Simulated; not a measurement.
# H10OSi4: levels of theory

The task, for H10OSi4: compare levels of theory; the runs are relaxing the atoms and phonons.

Program: an electronic-structure code. Level of theory: DFT PBE, Gaussian basis def2-SVP, and further levels as typed in the inputs. These are calculated values, not measurements.

## Step 1: The structure to begin with

Bond lengths: Si1–Si2 2.231 Å, Si1–Si3 2.235 Å, Si1–O4 1.723 Å, O4–Si5 1.721 Å, Si1–H6 1.473 Å, Si2–H7 1.470 Å, Si2–H8 1.470 Å, Si2–H9 1.470 Å, Si3–H10 1.470 Å, Si3–H11 1.470 Å, Si3–H12 1.470 Å, Si5–H13 1.470 Å, Si5–H14 1.472 Å, Si5–H15 1.472 Å. Angles (14 of 25 angles, heavy atoms first): Si2–Si1–Si3 108.2°, Si2–Si1–O4 108.7°, Si3–Si1–O4 110.1°, Si1–O4–Si5 106.6°, Si1–Si2–H7 109.3°, Si1–Si2–H8 109.4°, Si1–Si2–H9 109.2°, Si2–Si1–H6 107.7°, Si3–Si1–H6 109.9°, O4–Si1–H6 112.1°, Si1–Si3–H10 109.6°, Si1–Si3–H11 109.3°, Si1–Si3–H12 109.2°, O4–Si5–H13 109.0°.

As a file:

```xyz
15

Si    0.0168    0.1516   -0.3840
Si    1.2145    1.8814   -1.1260
Si    1.4297   -1.3814    0.4226
O    -1.0338    0.7027    0.8651
Si   -2.3457   -0.4096    0.9310
H    -0.7262   -0.4041   -1.5286
H     2.1304    1.4214   -2.1802
H     0.3095    2.9055   -1.6681
H     1.9908    2.4467   -0.0127
H     0.6724   -2.5505    0.8927
H     2.3597   -1.7906   -0.6401
H     2.1865   -0.8009    1.5415
H    -3.2620   -0.0062    2.0075
H    -1.8563   -1.7670    1.2199
H    -3.0864   -0.3990   -0.3407
```

## Step 2: Relaxing the atoms: H10OSi4

The input, input.yaml:

```yaml
crystal:
  periodic: [false, false, false]
  atoms:
    - { symbol: Si, position_ang: [0.016848, 0.151607, -0.384011] }
    - { symbol: Si, position_ang: [1.214503, 1.881416, -1.126034] }
    - { symbol: Si, position_ang: [1.429743, -1.38143, 0.422632] }
    - { symbol: O, position_ang: [-1.0338, 0.702724, 0.865146] }
    - { symbol: Si, position_ang: [-2.345671, -0.409579, 0.930991] }
    - { symbol: H, position_ang: [-0.726241, -0.404114, -1.528562] }
    - { symbol: H, position_ang: [2.130393, 1.421447, -2.180216] }
    - { symbol: H, position_ang: [0.309456, 2.905498, -1.668101] }
    - { symbol: H, position_ang: [1.990813, 2.446669, -0.012679] }
    - { symbol: H, position_ang: [0.672411, -2.550542, 0.892659] }
    - { symbol: H, position_ang: [2.359699, -1.790612, -0.640069] }
    - { symbol: H, position_ang: [2.186463, -0.800873, 1.541478] }
    - { symbol: H, position_ang: [-3.261954, -0.00621, 2.007549] }
    - { symbol: H, position_ang: [-1.856264, -1.766959, 1.219902] }
    - { symbol: H, position_ang: [-3.086397, -0.399039, -0.340687] }
basis:
  gaussian: { orbitals: def2-SVP }
hamiltonian:
  xc: pbe
relax:
  f_tol: 0.003
  max_steps: 150
output:
  orbitals: {}
```

Started as:

```
$ dft run input.yaml --threads 4 --pin off --max-ram 10240MiB --backend cpu --events-out ev --progress --plain --runs-dir out
```

Output:

```text
Warning: RAYON_NUM_THREADS=4 ignored (pool sized by the plan → 4); use --threads N
The last accepted step is kept in <dir> (removed where the run ends without a failure and the disk answers)
Engine: dft, x86_64-unknown-linux-gnu
Functional definition: PBE
  parameter kappa = 0.804
  parameter beta = 0.06672455060314922
  exchange = pbe_x(kappa = kappa, mu = beta*pi^2/3)
  correlation = pbe_c(beta = beta)
1507 factors; their error is unknown
mean field evaluation 1: about -33685.1211 eV, gradient 5.2e1 eV
mean field evaluation 2: about -33650.5350 eV, gradient 1.4e2 eV
mean field evaluation 4: about -33690.5357 eV, gradient 5.4e0 eV
mean field evaluation 8: about -33690.6487 eV, gradient 3.1e-1 eV
mean field evaluation 16: about -33690.5197 eV, gradient 1.8e-4 eV
mean field -33690.51973257 eV, -1238.1037639173 hartree, gradient 3.4e-5 eV, S^2 0.000000; 0 other end points of the search recorded, 0 dependent functions left out
the calculation of the forces begins
reference -33690.51977981 eV, -1238.1037656535 hartree; 37, 37 occupied and 99, 99 virtual orbitals, 1507 factors
relax step   1: F+E_penalty+E_count = -33690.51973257 eV  Δ(F+E_penalty+E_count) = +0.000e0 eV  max|allowed force component| = 9.138e-1 eV/Å  Δτ_max = 0.0000 Å  (27 SCF iters, accepted)
these checks for a lower state are left out or cut short: starts, cluster_reference, orbital_swaps, neighbouring_geometries, increment
1507 factors; their error is unknown
mean field -33690.93684909 eV, -1238.1190926668 hartree, gradient 1.1e-5 eV, S^2 0.000000; 0 other end points of the search recorded, 0 dependent functions left out
the calculation of the forces begins
reference -33690.93689750 eV, -1238.1190944459 hartree; 37, 37 occupied and 99, 99 virtual orbitals, 1507 factors
relax step   2: F+E_penalty+E_count = -33690.93684909 eV  Δ(F+E_penalty+E_count) = -4.171e-1 eV  max|allowed force component| = 7.060e-1 eV/Å  Δτ_max = 0.1932 Å  (28 SCF iters, accepted)
these checks for a lower state are left out or cut short: starts, cluster_reference, orbital_swaps, neighbouring_geometries, increment
1507 factors; their error is unknown
mean field evaluation 32: about -33691.0111 eV, gradient 7.8e-6 eV
mean field -33691.01105192 eV, -1238.1218195706 hartree, gradient 7.8e-6 eV, S^2 0.000000; 0 other end points of the search recorded, 0 dependent functions left out
the calculation of the forces begins
reference -33691.01110066 eV, -1238.1218213616 hartree; 37, 37 occupied and 99, 99 virtual orbitals, 1507 factors
relax step   3: F+E_penalty+E_count = -33691.01105192 eV  Δ(F+E_penalty+E_count) = -7.420e-2 eV  max|allowed force component| = 5.198e-1 eV/Å  Δτ_max = 0.1401 Å  (28 SCF iters, accepted)
[... from here on, the SCF cycles and remarks between the steps are left out ...]
relax step   4: F+E_penalty+E_count = -33691.07725248 eV  Δ(F+E_penalty+E_count) = -6.620e-2 eV  max|allowed force component| = 2.202e-1 eV/Å  Δτ_max = 0.2000 Å  (28 SCF iters, accepted)
relax step   5: F+E_penalty+E_count = -33691.09706206 eV  Δ(F+E_penalty+E_count) = -1.981e-2 eV  max|allowed force component| = 9.657e-2 eV/Å  Δτ_max = 0.1341 Å  (28 SCF iters, accepted)
relax step   6: F+E_penalty+E_count = -33691.10056925 eV  Δ(F+E_penalty+E_count) = -3.507e-3 eV  max|allowed force component| = 1.425e-1 eV/Å  Δτ_max = 0.1448 Å  (28 SCF iters, accepted)
relax step   7: F+E_penalty+E_count = -33691.10198261 eV  Δ(F+E_penalty+E_count) = -1.413e-3 eV  max|allowed force component| = 1.748e-1 eV/Å  Δτ_max = 0.0546 Å  (28 SCF iters, accepted)
relax step   8: F+E_penalty+E_count = -33691.10706042 eV  Δ(F+E_penalty+E_count) = -5.078e-3 eV  max|allowed force component| = 1.623e-2 eV/Å  Δτ_max = 0.0473 Å  (29 SCF iters, accepted)
relax step   9: F+E_penalty+E_count = -33691.10753022 eV  Δ(F+E_penalty+E_count) = -4.698e-4 eV  max|allowed force component| = 5.157e-3 eV/Å  Δτ_max = 0.0302 Å  (29 SCF iters, accepted)
relax step  10: F+E_penalty+E_count = -33691.10767720 eV  Δ(F+E_penalty+E_count) = -1.470e-4 eV  max|allowed force component| = 6.656e-2 eV/Å  Δτ_max = 0.1289 Å  (27 SCF iters, accepted)
relax step  11: F+E_penalty+E_count = -33691.10828401 eV  Δ(F+E_penalty+E_count) = -6.068e-4 eV  max|allowed force component| = 2.232e-2 eV/Å  Δτ_max = 0.0291 Å  (29 SCF iters, accepted)
relax step  12: F+E_penalty+E_count = -33691.10844305 eV  Δ(F+E_penalty+E_count) = -1.590e-4 eV  max|allowed force component| = 9.492e-3 eV/Å  Δτ_max = 0.0061 Å  (22 SCF iters, accepted)
relax step  13: F+E_penalty+E_count = -33691.10867022 eV  Δ(F+E_penalty+E_count) = -2.272e-4 eV  max|allowed force component| = 2.428e-3 eV/Å  Δτ_max = 0.0267 Å  (29 SCF iters, accepted)
relax step  14: F+E_penalty+E_count = -33691.10718800 eV  Δ(F+E_penalty+E_count) = +1.482e-3 eV  max|allowed force component| = 1.397e-1 eV/Å  Δτ_max = 0.1863 Å  (28 SCF iters, rejected (line search))
relax step  15: F+E_penalty+E_count = -33691.10909453 eV  Δ(F+E_penalty+E_count) = -4.243e-4 eV  max|allowed force component| = 3.322e-2 eV/Å  Δτ_max = 0.0910 Å  (28 SCF iters, accepted)
relax step  16: F+E_penalty+E_count = -33691.10920221 eV  Δ(F+E_penalty+E_count) = -1.077e-4 eV  max|allowed force component| = 3.807e-2 eV/Å  Δτ_max = 0.0349 Å  (29 SCF iters, accepted)
relax step  17: F+E_penalty+E_count = -33691.10935538 eV  Δ(F+E_penalty+E_count) = -1.532e-4 eV  max|allowed force component| = 2.858e-2 eV/Å  Δτ_max = 0.0236 Å  (29 SCF iters, accepted)
relax step  18: F+E_penalty+E_count = -33691.10952912 eV  Δ(F+E_penalty+E_count) = -1.737e-4 eV  max|allowed force component| = 1.807e-2 eV/Å  Δτ_max = 0.0372 Å  (30 SCF iters, accepted)
relax step  19: F+E_penalty+E_count = -33691.10959218 eV  Δ(F+E_penalty+E_count) = -6.306e-5 eV  max|allowed force component| = 1.061e-2 eV/Å  Δτ_max = 0.0415 Å  (29 SCF iters, accepted)
relax step  20: F+E_penalty+E_count = -33691.10968222 eV  Δ(F+E_penalty+E_count) = -9.004e-5 eV  max|allowed force component| = 7.299e-3 eV/Å  Δτ_max = 0.0196 Å  (29 SCF iters, accepted)
relax step  21: F+E_penalty+E_count = -33691.10971962 eV  Δ(F+E_penalty+E_count) = -3.740e-5 eV  max|allowed force component| = 9.274e-3 eV/Å  Δτ_max = 0.0246 Å  (29 SCF iters, accepted)
relax step  22: F+E_penalty+E_count = -33691.10975330 eV  Δ(F+E_penalty+E_count) = -3.368e-5 eV  max|allowed force component| = 9.009e-3 eV/Å  Δτ_max = 0.0099 Å  (23 SCF iters, accepted)
relax step  23: F+E_penalty+E_count = -33691.10983969 eV  Δ(F+E_penalty+E_count) = -8.639e-5 eV  max|allowed force component| = 9.515e-3 eV/Å  Δτ_max = 0.0310 Å  (29 SCF iters, accepted)
relax step  24: F+E_penalty+E_count = -33691.10985959 eV  Δ(F+E_penalty+E_count) = -1.989e-5 eV  max|allowed force component| = 8.454e-3 eV/Å  Δτ_max = 0.0129 Å  (22 SCF iters, accepted)
relax step  25: F+E_penalty+E_count = -33691.10988169 eV  Δ(F+E_penalty+E_count) = -2.211e-5 eV  max|allowed force component| = 4.699e-3 eV/Å  Δτ_max = 0.0091 Å  (22 SCF iters, accepted)
relax step  26: F+E_penalty+E_count = -33691.10988860 eV  Δ(F+E_penalty+E_count) = -6.911e-6 eV  max|allowed force component| = 4.097e-3 eV/Å  Δτ_max = 0.0023 Å  (21 SCF iters, accepted)
these checks for a lower state are left out or cut short: starts, cluster_reference, orbital_swaps, neighbouring_geometries, increment
1507 factors; their error is unknown
mean field evaluation 192: about -33691.1099 eV, gradient 1.7e-4 eV
mean field -33691.10989177 eV, -1238.1254518681 hartree, gradient 1.4e-5 eV, S^2 0.000000; 0 other end points of the search recorded, 0 dependent functions left out
the calculation of the forces begins
reference -33691.10994175 eV, -1238.1254537049 hartree; 37, 37 occupied and 99, 99 virtual orbitals, 1507 factors
relax step  27: F+E_penalty+E_count = -33691.10989177 eV  Δ(F+E_penalty+E_count) = -3.167e-6 eV  max|allowed force component| = 2.451e-3 eV/Å  Δτ_max = 0.0020 Å  (21 SCF iters, accepted)
1507 factors; their error is unknown
mean field -33691.10989177 eV, -1238.1254518681 hartree, gradient 1.4e-5 eV, S^2 0.000000; 1 other end points of the search recorded, 0 dependent functions left out
the calculation of the forces begins
reference -33691.10994175 eV, -1238.1254537049 hartree; 37, 37 occupied and 99, 99 virtual orbitals, 1507 factors
Total energy: -33691.10994175 eV, -1238.1254537049 hartree
Atom 0 at     0.104882     0.022200    -0.650670 Å, force    -0.000071    -0.001934    -0.002451 eV/Å
Atom 1 at     1.227355     2.052258    -1.073089 Å, force     0.000053     0.001042     0.000943 eV/Å
Atom 2 at     1.554055    -1.581776     0.310671 Å, force    -0.000801     0.001670    -0.000166 eV/Å
Atom 3 at    -1.189572     0.362260     0.377408 Å, force    -0.001440     0.001826     0.000348 eV/Å
Atom 4 at    -2.539671    -0.344265     1.075979 Å, force     0.001704    -0.001735    -0.000831 eV/Å
Atom 5 at    -0.409902    -0.540110    -1.958530 Å, force    -0.000217     0.000383     0.000509 eV/Å
Atom 6 at     2.374712     1.796373    -2.016286 Å, force     0.000413    -0.000196    -0.000308 eV/Å
Atom 7 at     0.301234     3.061800    -1.697778 Å, force     0.000087    -0.000597     0.000388 eV/Å
Atom 8 at     1.776074     2.622065     0.207801 Å, force     0.000165     0.000017    -0.000394 eV/Å
Atom 9 at     0.830950    -2.873875     0.589891 Å, force    -0.000658    -0.001025     0.000372 eV/Å
Atom 10 at     2.686388    -1.861615    -0.643974 Å, force     0.000333    -0.000120    -0.000752 eV/Å
Atom 11 at     2.130578    -1.067563     1.603190 Å, force     0.000812     0.000015     0.001630 eV/Å
Atom 12 at    -3.259893     0.714871     1.856761 Å, force    -0.000697     0.001142     0.000632 eV/Å
Atom 13 at    -2.133037    -1.460892     2.001681 Å, force     0.000411    -0.000560     0.000376 eV/Å
Atom 14 at    -3.454151    -0.901729     0.016942 Å, force    -0.000094     0.000073    -0.000296 eV/Å
Dipole moment:    -0.044250    -0.069850    -0.017129 e Å
```

Run time: 37 s. Hardware: 4 threads of AMD EPYC 7R43 (Zen 3), shared host; peak memory 0.21 GiB.

Step by step:

| step | E - E(step 1) (eV) | largest force component (eV/Å) |
| --- | --- | --- |
| 1 | 0.0000 | 0.9138 |
| 2 | -0.4171 | 0.7060 |
| 3 | -0.4913 | 0.5198 |
| 4 | -0.5575 | 0.2202 |
| 5 | -0.5773 | 0.0966 |
| 6 | -0.5808 | 0.1425 |
| 7 | -0.5822 | 0.1748 |
| 8 | -0.5873 | 0.0162 |
| 9 | -0.5878 | 0.0052 |
| 10 | -0.5879 | 0.0666 |
| 11 | -0.5886 | 0.0223 |
| 12 | -0.5887 | 0.0095 |
| 13 | -0.5889 | 0.0024 |
| 14 | -0.5875 | 0.1397 |
| 15 | -0.5894 | 0.0332 |
| 16 | -0.5895 | 0.0381 |
| 17 | -0.5896 | 0.0286 |
| 18 | -0.5898 | 0.0181 |
| 19 | -0.5899 | 0.0106 |
| 20 | -0.5899 | 0.0073 |
| 21 | -0.5900 | 0.0093 |
| 22 | -0.5900 | 0.0090 |
| 23 | -0.5901 | 0.0095 |
| 24 | -0.5901 | 0.0085 |
| 25 | -0.5901 | 0.0047 |
| 26 | -0.5902 | 0.0041 |
| 27 | -0.5902 | 0.0025 |

Step 1 is the start. Step 14 was tried and not accepted.

Before: Bond lengths: Si1–Si2 2.231 Å, Si1–Si3 2.235 Å, Si1–O4 1.723 Å, O4–Si5 1.721 Å, Si1–H6 1.473 Å, Si2–H7 1.470 Å, Si2–H8 1.470 Å, Si2–H9 1.470 Å, Si3–H10 1.470 Å, Si3–H11 1.470 Å, Si3–H12 1.470 Å, Si5–H13 1.470 Å, Si5–H14 1.472 Å, Si5–H15 1.472 Å. Angles (14 of 25 angles, heavy atoms first): Si2–Si1–Si3 108.2°, Si2–Si1–O4 108.7°, Si3–Si1–O4 110.1°, Si1–O4–Si5 106.6°, Si1–Si2–H7 109.3°, Si1–Si2–H8 109.4°, Si1–Si2–H9 109.2°, Si2–Si1–H6 107.7°, Si3–Si1–H6 109.9°, O4–Si1–H6 112.1°, Si1–Si3–H10 109.6°, Si1–Si3–H11 109.3°, Si1–Si3–H12 109.2°, O4–Si5–H13 109.0°.

After: Bond lengths: Si1–Si2 2.358 Å, Si1–Si3 2.366 Å, Si1–O4 1.688 Å, O4–Si5 1.676 Å, Si1–H6 1.514 Å, Si2–H7 1.507 Å, Si2–H8 1.506 Å, Si2–H9 1.505 Å, Si3–H10 1.507 Å, Si3–H11 1.507 Å, Si3–H12 1.506 Å, Si5–H13 1.500 Å, Si5–H14 1.506 Å, Si5–H15 1.506 Å. Angles (14 of 25 angles, heavy atoms first): Si2–Si1–Si3 111.4°, Si2–Si1–O4 107.5°, Si3–Si1–O4 111.0°, Si1–O4–Si5 141.9°, Si1–Si2–H7 109.2°, Si1–Si2–H8 111.0°, Si1–Si2–H9 110.3°, Si2–Si1–H6 109.1°, Si3–Si1–H6 107.9°, O4–Si1–H6 109.9°, Si1–Si3–H10 111.3°, Si1–Si3–H11 109.2°, Si1–Si3–H12 110.6°, O4–Si5–H13 107.8°.

## Step 3: Phonons

It takes the final geometry of step 2.

The input, input.yaml:

```yaml
crystal:
  periodic: [false, false, false]
  atoms:
    - { symbol: Si, position_ang: [0.10488163, 0.02219961, -0.65066987] }
    - { symbol: Si, position_ang: [1.22735506, 2.05225834, -1.07308936] }
    - { symbol: Si, position_ang: [1.55405536, -1.5817755, 0.31067121] }
    - { symbol: O, position_ang: [-1.18957231, 0.36226048, 0.37740801] }
    - { symbol: Si, position_ang: [-2.53967128, -0.34426536, 1.07597919] }
    - { symbol: H, position_ang: [-0.40990217, -0.54010979, -1.9585302] }
    - { symbol: H, position_ang: [2.3747118, 1.79637257, -2.01628628] }
    - { symbol: H, position_ang: [0.30123441, 3.06179992, -1.69777816] }
    - { symbol: H, position_ang: [1.77607411, 2.62206528, 0.20780147] }
    - { symbol: H, position_ang: [0.83094988, -2.87387527, 0.58989083] }
    - { symbol: H, position_ang: [2.68638787, -1.86161498, -0.6439738] }
    - { symbol: H, position_ang: [2.13057817, -1.06756299, 1.60319035] }
    - { symbol: H, position_ang: [-3.25989283, 0.7148715, 1.85676125] }
    - { symbol: H, position_ang: [-2.13303709, -1.46089191, 2.00168111] }
    - { symbol: H, position_ang: [-3.4541506, -0.90172889, 0.01694225] }
basis:
  gaussian: { orbitals: def2-SVP }
hamiltonian:
  xc: pbe
phonons:
  displaced_sites: [0, 1, 2, 3, 5]
```

Started as:

```
$ dft run input.yaml --threads 4 --pin off --max-ram 10240MiB --backend cpu --events-out ev --progress --plain --runs-dir out
```

Output (excerpt; [...] marks lines left out):

```text
Warning: RAYON_NUM_THREADS=4 ignored (pool sized by the plan → 4); use --threads N
[...]
Functional definition: PBE
[...]
1507 factors; their error is unknown
[...]
mean field -33691.10989674 eV, -1238.1254520506 hartree, gradient 2.4e-5 eV, S^2 0.000000; 0 other end points of the search recorded, 0 dependent functions left out
[...]
reference -33691.10994632 eV, -1238.1254538727 hartree; 37, 37 occupied and 99, 99 virtual orbitals, 1507 factors
[...]
Atom 12 at    -3.259893     0.714871     1.856761 Å, force    -0.000712     0.001183     0.000613 eV/Å
Atom 13 at    -2.133037    -1.460892     2.001681 Å, force     0.000458    -0.000480     0.000419 eV/Å
Atom 14 at    -3.454151    -0.901729     0.016942 Å, force    -0.000110     0.000113    -0.000275 eV/Å
Dipole moment:    -0.044244    -0.069849    -0.017139 e Å
Vibrations: 168.42 208.05 251.03 269.17 440.47 475.73 486.91 494.75 510.46 517.35 526.87 687.86 779.20 975.56 2107.47 cm⁻¹, zero-point energy 0.551687 eV
```

It took 24 s on 4 threads of AMD EPYC 7R43 (Zen 3), shared host; peak memory 0.2 GiB.

(Part 1 of 3 ends here.)
